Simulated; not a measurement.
# In3PdC: what a guessed cell relaxes into, part 2 of 2

The task: take a trial cell of In3PdC to zero force and stress.

DFT PBE, scalar-relativistic, plane waves, PAW.

### Step 4. Final relaxation

The end of the coarse run is made exact in the group found at a tolerance of 0.06 Å and reduced to its primitive cell.

Contents of input.yaml:

```yaml
crystal:
  lattice:
    - [5.0819134311, 0.0, 0.0]
    - [0.0, 5.0819134311, 0.0]
    - [0.0, 0.0, 5.0819134311]
  atoms:
    - { symbol: In, position: [0.5, 0.0, 0.0] }
    - { symbol: In, position: [0.0, 0.5, 0.0] }
    - { symbol: In, position: [0.0, 0.0, 0.5] }
    - { symbol: Pd, position: [0.0, 0.0, 0.0] }
    - { symbol: C, position: [0.5, 0.5, 0.5] }
basis:
  ecutwfc: 420
kpoints:
  mp_grid: { grid: [8, 8, 8] }
hamiltonian:
  xc: pbe
scf:
  occupations: { method: gaussian, width: 0.1 }
output:
  forces: true
  stress: true
  eigenvalues: true
relax:
  adjacent_minimum: "off"
  f_tol: 0.01
  max_steps: 80
  cell: { stress_tol: 0.05 }
```

Command:

```sh
> dft run input.yaml --threads 1 --pin off --max-ram 2048MiB --backend cpu --events-out ev --progress --plain --runs-dir out
```

Standard output:

```text
Warning: RAYON_NUM_THREADS=1 ignored (pool sized by the plan → 1); use --threads N
Engine: dft, aarch64-unknown-linux-gnu
Pseudopotentials: kind: paw
Pseudopotential: In, paw, valence charge 13, recommended cutoff 420 eV (normal), In.paw
Pseudopotential: Pd, paw, valence charge 18, recommended cutoff 420 eV (normal), Pd.paw
Pseudopotential: C, paw, valence charge 4, recommended cutoff 420 eV (normal), C.paw
Functional definition: PBE
  parameter kappa = 0.804
  parameter beta = 0.06672455060314922
  exchange = pbe_x(kappa = kappa, mu = beta*pi^2/3)
  correlation = pbe_c(beta = beta)
Crystal: 5 atoms, lattice volume = 131.245 Å³
Basis set: ecut = 420 eV, 2553 PW (Γ), exchange–correlation on 72×72×72 points (8 copies of the dense FFT grid, shifted against one another)
Bands: 37, of which v1, the nominal top of the filled ones, is band 31 counted from 1 (30 counted from 0)
Symmetry: 48 space group operations
Space group: Pm-3m (ITA 221), of the structure as read, at distance tolerance 5.1e-5 Å
k-points: 35 of 512
Non-local potential: In, projectors of the file, l = 0: 2, l = 1: 2, l = 2: 2, l = 3: 2
Non-local potential: Pd, projectors of the file, l = 0: 2, l = 1: 2, l = 2: 2, l = 3: 1
Non-local potential: C, projectors of the file, l = 0: 2, l = 1: 2, l = 2: 1
PAW form: soft (Blöchl's): semilocal exchange-correlation on the pseudo side does not see the compensation charge
PAW one-centre angular grid: In, 590 points (default); XC on 64 Gauss nodes
PAW one-centre angular grid: Pd, 590 points (default); XC on 64 Gauss nodes
PAW one-centre angular grid: C, 110 points (default); XC on 64 Gauss nodes
Initial density: superposition of atomic densities (neutral atoms: chi_scale 0, normalization atom), corrected by the library's trained network
Initial wavefunctions: pseudopotential atomic-orbital guess
Functional: x = pbe(κ = 0.804, μ = 0.2195149727645171), c = pbe(β = 0.06672455060314922)
SCF iter   1: F=—  HF=-24011.251600 eV  |F-HF|=—  |Δ(HF+E_count)|=         —  Δρ=1.64e-3  dr2=3.15e-3  ethr=1.77e-3  ⟨swp⟩=6.5  Hψ=5195  notcnv=0
preconditioner: auto → Kerker (q_TF=auto, 2.401 Å⁻¹)  [metal: Δε(μ)=0.018 eV  Ē_g=12.271 eV  σ=0.100 eV  W_gap=0.10  n_scr=26 (ndim 8)  ℏωp=23.6 eV  f_vac=0.002  D(μ)=7.12/eV (n_scr^D=80)]
SCF iter   2: F=—  HF=-24011.253326 eV  |F-HF|=—  |Δ(HF+E_count)|=   1.73e-3  Δρ=8.11e-4  dr2=7.36e-4  ethr=5.16e-6  ⟨swp⟩=2.2  Hψ=2461  notcnv=0  defer=1
SCF iter   3: F=—  HF=-24011.253619 eV  |F-HF|=—  |Δ(HF+E_count)|=   2.93e-4  Δρ=2.71e-4  dr2=1.34e-4  ethr=1.21e-6  ⟨swp⟩=2.0  Hψ=1661  notcnv=0  defer=1
SCF iter   4: F=—  HF=-24011.253657 eV  |F-HF|=—  |Δ(HF+E_count)|=   3.79e-5  Δρ=5.49e-5  dr2=9.91e-6  ethr=2.20e-7  ⟨swp⟩=2.0  Hψ=1665  notcnv=0  defer=1
SCF iter   5: F=—  HF=-24011.253698 eV  |F-HF|=—  |Δ(HF+E_count)|=   4.11e-5  Δρ=1.83e-5  dr2=7.87e-7  ethr=1.62e-8  ⟨swp⟩=2.0  Hψ=1665  notcnv=0  defer=1
SCF iter   6: F=—  HF=-24011.253699 eV  |F-HF|=—  |Δ(HF+E_count)|=   6.19e-7  Δρ=1.02e-5  dr2=1.16e-7  ethr=1.64e-10  ⟨swp⟩=8.9  Hψ=5876  notcnv=0
SCF iter   7: F=-24011.253699 eV  HF=-24011.253699 eV  |F-HF|=2.81e-9  |Δ(HF+E_count)|=   4.18e-9  Δρ=2.52e-6  dr2=1.45e-8  ethr=1.64e-10  ⟨swp⟩=4.0  Hψ=3930  notcnv=0
SCF 1 converged in 7 iterations: F = -24011.253699 eV  dr2 = 1.45e-8
relax step   1: F+E_penalty+E_count = -24011.25369888 eV  Δ(F+E_penalty+E_count) = +0.000e0 eV  max|allowed force component| = 2.059e-29 eV/Å  Δτ_max = 0.0000 Å  P = +0.430 GPa  Ω = 131.245 Å³  (7 SCF iters, dr2 threshold 1.00e-7 eV, accepted)
Crystal: 5 atoms, lattice volume = 132.633 Å³
Initial density: handed on by an earlier stage of this run
Initial wavefunctions: those handed on with the density
iter 1 solved again at ethr=7.12e-6 eV; its pass at ethr=3.10e-3 eV (dr2=4.35e-3 eV) is discarded
SCF iter   1: F=—  HF=-24011.254995 eV  |F-HF|=—  |Δ(HF+E_count)|=         —  Δρ=1.27e-3  dr2=4.62e-3  ethr=7.12e-6  ⟨swp⟩=2.0  Hψ=6003  notcnv=0
preconditioner: auto → Kerker (q_TF=auto, 2.397 Å⁻¹)  [metal: Δε(μ)=0.019 eV  Ē_g=12.227 eV  σ=0.100 eV  W_gap=0.11  n_scr=26 (ndim 8)  ℏωp=23.5 eV  f_vac=0.003  D(μ)=7.33/eV (n_scr^D=80)]
SCF iter   2: F=—  HF=-24011.254571 eV  |F-HF|=—  |Δ(HF+E_count)|=   4.24e-4  Δρ=5.39e-4  dr2=9.57e-4  ethr=7.12e-6  ⟨swp⟩=1.0  Hψ=1296  notcnv=0
SCF iter   3: F=—  HF=-24011.254471 eV  |F-HF|=—  |Δ(HF+E_count)|=   1.00e-4  Δρ=1.12e-4  dr2=3.04e-5  ethr=1.57e-6  ⟨swp⟩=1.7  Hψ=1333  notcnv=0
SCF iter   4: F=—  HF=-24011.254513 eV  |F-HF|=—  |Δ(HF+E_count)|=   4.21e-5  Δρ=3.19e-5  dr2=1.58e-6  ethr=4.98e-8  ⟨swp⟩=2.0  Hψ=1646  notcnv=0
iter 5 did not close the SCF: its close was put off for the readings that it lacked (scf_convergence_deferred on its scf_iter line)
SCF iter   5: F=-24011.254513 eV  HF=-24011.254513 eV  |F-HF|=1.12e-7  |Δ(HF+E_count)|=   7.40e-8  Δρ=9.76e-6  dr2=2.13e-7  ethr=2.60e-9  ⟨swp⟩=2.0  Hψ=1702  notcnv=0
SCF iter   6: F=-24011.254513 eV  HF=-24011.254513 eV  |F-HF|=7.40e-9  |Δ(HF+E_count)|=   3.78e-9  Δρ=2.75e-6  dr2=1.42e-8  ethr=3.50e-10  ⟨swp⟩=2.0  Hψ=4228  notcnv=0
SCF 2 converged in 6 iterations: F = -24011.254513 eV  dr2 = 1.42e-8
relax step   2: F+E_penalty+E_count = -24011.25451321 eV  Δ(F+E_penalty+E_count) = -8.143e-4 eV  max|allowed force component| = 4.778e-29 eV/Å  Δτ_max = 0.0000 Å  P = -0.082 GPa  Ω = 132.633 Å³  energy of the carried Pulay correction = -6.663e-4 eV  (6 SCF iters, dr2 threshold 4.62e-7 eV, accepted)
Crystal: 5 atoms, lattice volume = 132.409 Å³
iter 1 solved again at ethr=1.60e-7 eV; its pass at ethr=3.10e-3 eV (dr2=9.73e-5 eV) is discarded
SCF iter   1: F=—  HF=-24011.254664 eV  |F-HF|=—  |Δ(HF+E_count)|=         —  Δρ=2.08e-4  dr2=1.22e-4  ethr=1.60e-7  ⟨swp⟩=2.1  Hψ=5876  notcnv=0
preconditioner: auto → Kerker (q_TF=auto, 2.398 Å⁻¹)  [metal: Δε(μ)=0.017 eV  Ē_g=12.227 eV  σ=0.100 eV  W_gap=0.10  n_scr=26 (ndim 8)  ℏωp=23.5 eV  f_vac=0.003  D(μ)=7.27/eV (n_scr^D=80)]
SCF iter   2: F=—  HF=-24011.254654 eV  |F-HF|=—  |Δ(HF+E_count)|=   1.01e-5  Δρ=8.53e-5  dr2=2.36e-5  ethr=1.60e-7  ⟨swp⟩=1.6  Hψ=1322  notcnv=0
SCF iter   3: F=—  HF=-24011.254680 eV  |F-HF|=—  |Δ(HF+E_count)|=   2.58e-5  Δρ=1.98e-5  dr2=1.17e-6  ethr=3.87e-8  ⟨swp⟩=1.1  Hψ=1303  notcnv=0
SCF iter   4: F=—  HF=-24011.254678 eV  |F-HF|=—  |Δ(HF+E_count)|=   1.79e-6  Δρ=6.85e-6  dr2=6.37e-8  ethr=1.91e-9  ⟨swp⟩=2.0  Hψ=1589  notcnv=0
iter 5 did not close the SCF: its close was put off for the readings that it lacked (scf_convergence_deferred on its scf_iter line)
SCF iter   5: F=-24011.254678 eV  HF=-24011.254678 eV  |F-HF|=3.05e-9  |Δ(HF+E_count)|=  4.73e-11  Δρ=1.66e-6  dr2=5.91e-9  ethr=1.04e-10  ⟨swp⟩=2.0  Hψ=1699  notcnv=0
SCF iter   6: F=-24011.254678 eV  HF=-24011.254678 eV  |F-HF|=7.64e-11  |Δ(HF+E_count)|=  7.28e-12  Δρ=3.95e-7  dr2=2.60e-10  ethr=9.68e-12  ⟨swp⟩=2.0  Hψ=4150  notcnv=0
SCF 3 converged in 6 iterations: F = -24011.254678 eV  dr2 = 2.60e-10
relax step   3: F+E_penalty+E_count = -24011.25467837 eV  Δ(F+E_penalty+E_count) = -1.652e-4 eV  max|allowed force component| = 8.809e-30 eV/Å  Δτ_max = 0.0000 Å  P = -0.002 GPa  Ω = 132.409 Å³  energy of the carried Pulay correction = -5.596e-4 eV  (6 SCF iters, dr2 threshold 1.67e-8 eV, accepted)
Initial wavefunctions: pseudopotential atomic-orbital guess (no wavefunctions were taken with the density)
iter 1 solved again at ethr=2.71e-7 eV; its pass at ethr=3.10e-3 eV (dr2=1.65e-4 eV) is discarded
SCF iter   1: F=—  HF=-24011.255121 eV  |F-HF|=—  |Δ(HF+E_count)|=         —  Δρ=7.57e-5  dr2=3.62e-7  ethr=2.71e-7  ⟨swp⟩=3.0  Hψ=8778  notcnv=0
preconditioner: auto → Kerker (q_TF=auto, 2.398 Å⁻¹)  [metal: Δε(μ)=0.014 eV  Ē_g=12.228 eV  σ=0.100 eV  W_gap=0.08  n_scr=26 (ndim 8)  ℏωp=23.5 eV  f_vac=0.003  D(μ)=7.28/eV (n_scr^D=80)]
SCF iter   2: F=—  HF=-24011.255232 eV  |F-HF|=—  |Δ(HF+E_count)|=   1.11e-4  Δρ=3.82e-5  dr2=6.69e-8  ethr=5.93e-10  ⟨swp⟩=2.0  Hψ=1754  notcnv=0
SCF iter   3: F=—  HF=-24011.255260 eV  |F-HF|=—  |Δ(HF+E_count)|=   2.76e-5  Δρ=3.99e-6  dr2=1.46e-9  ethr=1.10e-10  ⟨swp⟩=2.0  Hψ=1710  notcnv=0
SCF iter   4: F=—  HF=-24011.255260 eV  |F-HF|=—  |Δ(HF+E_count)|=   2.78e-7  Δρ=2.55e-7  dr2=6.98e-11  ethr=2.40e-12  ⟨swp⟩=2.9  Hψ=2529  notcnv=0
iter 5 did not close the SCF: its close was put off for the readings that it lacked (scf_convergence_deferred on its scf_iter line)
SCF iter   5: F=-24011.255260 eV  HF=-24011.255260 eV  |F-HF|=5.82e-11  |Δ(HF+E_count)|=  2.18e-11  Δρ=7.63e-8  dr2=3.72e-12  ethr=1.00e-12  ⟨swp⟩=1.0  Hψ=1295  notcnv=0
iter 6 did not close the SCF: its close was put off for the readings that it lacked (scf_convergence_deferred on its scf_iter line)
SCF iter   6: F=-24011.255260 eV  HF=-24011.255260 eV  |F-HF|=1.09e-11  |Δ(HF+E_count)|=  5.46e-11  Δρ=1.72e-8  dr2=5.20e-13  ethr=1.00e-12  ⟨swp⟩=1.0  Hψ=1295  notcnv=0
iter 7 did not close the SCF: its close was put off for the readings that it lacked (scf_convergence_deferred on its scf_iter line)
SCF iter   7: F=-24011.255260 eV  HF=-24011.255260 eV  |F-HF|=3.64e-12  |Δ(HF+E_count)|=  7.28e-12  Δρ=3.61e-9  dr2=1.59e-14  ethr=1.00e-12  ⟨swp⟩=1.0  Hψ=1295  notcnv=0
iter 8 did not close the SCF: its close was put off for the readings that it lacked (scf_convergence_deferred on its scf_iter line)
SCF iter   8: F=-24011.255260 eV  HF=-24011.255260 eV  |F-HF|=3.64e-12  |Δ(HF+E_count)|=  3.64e-12  Δρ=1.19e-9  dr2=2.49e-15  ethr=1.00e-12  ⟨swp⟩=1.0  Hψ=1295  notcnv=0
SCF iter   9: F=-24011.255260 eV  HF=-24011.255260 eV  |F-HF|=0.00e0  |Δ(HF+E_count)|=  3.64e-12  Δρ=2.02e-10  dr2=7.61e-17  ethr=1.00e-12  ⟨swp⟩=1.0  Hψ=2746  notcnv=0
SCF 4 converged in 9 iterations: F = -24011.255260 eV  dr2 = 7.61e-17
relax step   4: F+E_penalty+E_count = -24011.25526032 eV  Δ(F+E_penalty+E_count) = -5.819e-4 eV  max|allowed force component| = 8.750e-30 eV/Å  Δτ_max = 0.0000 Å  P = -0.001 GPa  Ω = 132.409 Å³  stress off target by 9.37e-4 GPa  SCF on the basis re-selected at this cell (its energy is not comparable with the rows above)  (9 SCF iters)
basis re-selected at this cell: Δ(F+E_penalty+E_count) = -5.819e-4 eV, ΔP = +0.001 GPa vs the last step (what re-selecting the basis moved, of the pressure what is left beyond the Pulay correction that the steps carried, after the strain that the cell walked since its last selection, with what the two solves' SCF thresholds leave and, on support functions, any second-order correction that the steps lacked; it is no measure of the basis error at this ecutwfc). This SCF's stress stands 9.37e-4 GPa from its target on what of the cell is left free (relax.cell.stress_tol is 5.00e-2 GPa) and its largest allowed force component is 8.75e-30 eV/Å (relax.f_tol is 1.00e-2 eV/Å): within both
SCF converged after 9 iterations
Free energy (F): -24011.255260 eV
Harris-Foulkes:  -24011.255260 eV  (|F-HF|=0.00e0)
Internal energy: -24011.218885 eV  (E = F + TS)
E sigma→0 (E₀):  -24011.237073 eV
Entropy (-TS):   -0.036375 eV (-7.275 meV/atom)
Fermi energy:    7.715607 eV
--- Per-component energies (eV) ---
  E_band       = -534.772934
  E_kinetic    = 1312.069787
  E_local      = -7932.665213  (includes V_loc(G=0)·N_el)
  E_nonlocal   = 1343.734438
  E_hartree    = 3269.914478
  E_xc         = -858.146923
  E_vxc        = -562.354836  (∫ρ·V_xc dr)
  E_paw        = -16306.906355  (= ΣΔE_a)
  E_vpaw       = -1235.386339  (= ΣTr[D̂ρ^β])
  E_aug_tail   = 0.000272  (compensation charges beyond the density's cutoff)
  E_ewald      = -4839.219369
  E_smearing   = -0.036375  (= −TS)
  E_closure    = -0.000000  (closes the sum)
  Σ components = -24011.255260   (vs F -24011.255260, Δ=0.00e0)
--- Forces (eV/Å), atoms counted from 1 ---
  atom   1  In    -0.00000000     0.00000000     0.00000000
  atom   2  In    -0.00000000    -0.00000000    -0.00000000
  atom   3  In     0.00000000     0.00000000    -0.00000000
  atom   4  Pd     0.00000000     0.00000000     0.00000000
  atom   5  C      0.00000000    -0.00000000     0.00000000
  max |Σ_I F_I| component: 1.91e-30 eV/Å
--- Stress (GPa, compression-positive) ---
       -0.000937      -0.000000       0.000000
       -0.000000      -0.000937      -0.000000
       -0.000000      -0.000000      -0.000937
  P = ⅓ Tr σ = -0.0009 GPa (-0.009 kbar)
--- Band table (eV; the first three rows and the last of 35) ---
  k-point 0: bands = ["-77.6529", "-43.4071", "-43.4071", "-43.4071", "-7.0938", "-6.9978", "-6.9978", "-6.9978", "-6.9870", "-6.9870", "-6.8921", "-6.8921", "-6.8136", "-6.8136", "-6.8136", "-6.7511", "-6.6808", "-6.6808", "-6.6808", "-1.2681", "0.8625", "2.4548", "2.4548", "4.2266", "4.2266", "4.2266", "5.9582", "5.9582", "5.9582", "7.6920", "7.6920", "8.5649", "8.5649", "8.5649", "11.5480", "11.5480", "11.5480"]
  k-point 1: bands = ["-77.6529", "-43.4075", "-43.4071", "-43.4071", "-7.0846", "-6.9963", "-6.9867", "-6.9855", "-6.9855", "-6.9765", "-6.8914", "-6.8872", "-6.8150", "-6.8139", "-6.8139", "-6.7555", "-6.6918", "-6.6918", "-6.6808", "-1.2085", "0.8413", "2.4351", "2.4621", "4.1727", "4.1727", "4.2264", "5.4663", "6.0799", "6.0799", "7.7246", "7.8791", "8.5060", "8.5060", "8.7847", "11.1933", "11.4553", "11.4553"]
  k-point 2: bands = ["-77.6528", "-43.4084", "-43.4072", "-43.4072", "-7.0688", "-6.9928", "-6.9860", "-6.9513", "-6.9513", "-6.9443", "-6.8897", "-6.8737", "-6.8183", "-6.8145", "-6.8145", "-6.7677", "-6.7229", "-6.7229", "-6.6808", "-1.0443", "0.7570", "2.4406", "2.4798", "4.0578", "4.0578", "4.2258", "4.5940", "6.4015", "6.4015", "7.8173", "7.8861", "8.2903", "8.2903", "9.4964", "10.5315", "11.3400", "11.3400"]
  k-point 34: bands = ["-77.6525", "-43.4096", "-43.4096", "-43.4096", "-6.9337", "-6.9337", "-6.9337", "-6.8958", "-6.8958", "-6.8958", "-6.8944", "-6.8127", "-6.8127", "-6.8127", "-6.7946", "-6.7946", "-6.7212", "-6.7212", "-6.7212", "-0.4387", "3.1981", "3.1981", "3.1981", "3.2802", "3.2802", "3.4280", "3.4280", "3.4280", "3.4537", "6.4057", "6.4057", "6.4057", "10.4189", "10.4189", "10.4189", "14.4798", "15.0447"]
--- Relaxed structure (3 steps of the walk, 3 accepted, 1 SCFs on fresh bases) ---
  F+E_penalty+E_count = -24011.25526032 eV   max|allowed force component| = 8.750e-30 eV/Å   (the final SCF, on the basis selected at the relaxed cell)
  cell:  # Å, volume = 132.4094 Å³
    - [5.096901602838109, 1.4444474582904269e-34, 1.2839532962581572e-34]
    - [1.4444474582904269e-34, 5.096901602838109, 0.0]
    - [1.2839532962581572e-34, 0.0, 5.096901602838109]
  atoms:
    - { symbol: In, position: [0.5, -5.42806060547615e-38, 4.4411404952642733e-38] }
    - { symbol: In, position: [9.129011035085043e-38, 0.5, 4.4411404964130135e-38] }
    - { symbol: In, position: [-1.0609391185811568e-37, 3.1581443526320464e-37, 0.5] }
    - { symbol: Pd, position: [1.2829961429422503e-37, -2.9607603345419794e-38, -2.960760330176058e-38] }
    - { symbol: C, position: [0.5, 0.5, 0.5] }
```

Run time: 68 s. Hardware: 1 thread of Arm Neoverse N1, shared host; peak memory 0.46 GiB.

The steps of the relaxation:

| step | energy from step 1 (eV/cell) | largest force component (eV/Å) | pressure (GPa) | volume (Å³) |
| --- | --- | --- | --- | --- |
| 1 | 0.0000 | 0.0000 | 0.43 | 131.24 |
| 2 | -0.0008 | 0.0000 | -0.08 | 132.63 |
| 3 | -0.0010 | 0.0000 | 0.00 | 132.41 |
| 4 | -0.0016 | 0.0000 | 0.00 | 132.41 |

Step 1 is the start. Step 4 repeats the geometry before it on a plane-wave basis chosen anew for that cell, so its energy need not be comparable with the rows above.

|  | before | after | change |
| --- | --- | --- | --- |
| a (Å) | 5.082 | 5.097 | +0.3 % |
| b (Å) | 5.082 | 5.097 | +0.3 % |
| c (Å) | 5.082 | 5.097 | +0.3 % |
| volume (Å³/atom) | 26.25 | 26.48 | +0.9 % |
| shortest distance (Å) | 2.541 | 2.548 | +0.3 % |
| space group (0.01 Å) | Pm-3m | Pm-3m | same |

The run keeps the 48 symmetry operations of the start, so it could not have lowered the symmetry.

### Step 5. Results

What follows sums up all 2 parts. Changes of volume or cell count from the first structure of part 1.

| quantity | value |
| --- | --- |
| symmetry at the end (tolerance 0.05 Å) | space group Pm-3m (No. 221) |
| conventional cell | a = 5.097 Å, b = 5.097 Å, c = 5.097 Å, α = 90.00°, β = 90.00°, γ = 90.00° |
| volume | 26.48 Å³/atom |
| energy over the elements | +1.22 eV/atom |
| gap on the mesh | none (metal) |

In words: The space group Pm-3m (No. 221) is kept, and the volume per atom grows by 55.0 % from the first guess. With a positive formation energy it can't be a ground state. No finished test with a distortion of lower symmetry is shown, so the end may be a saddle point.
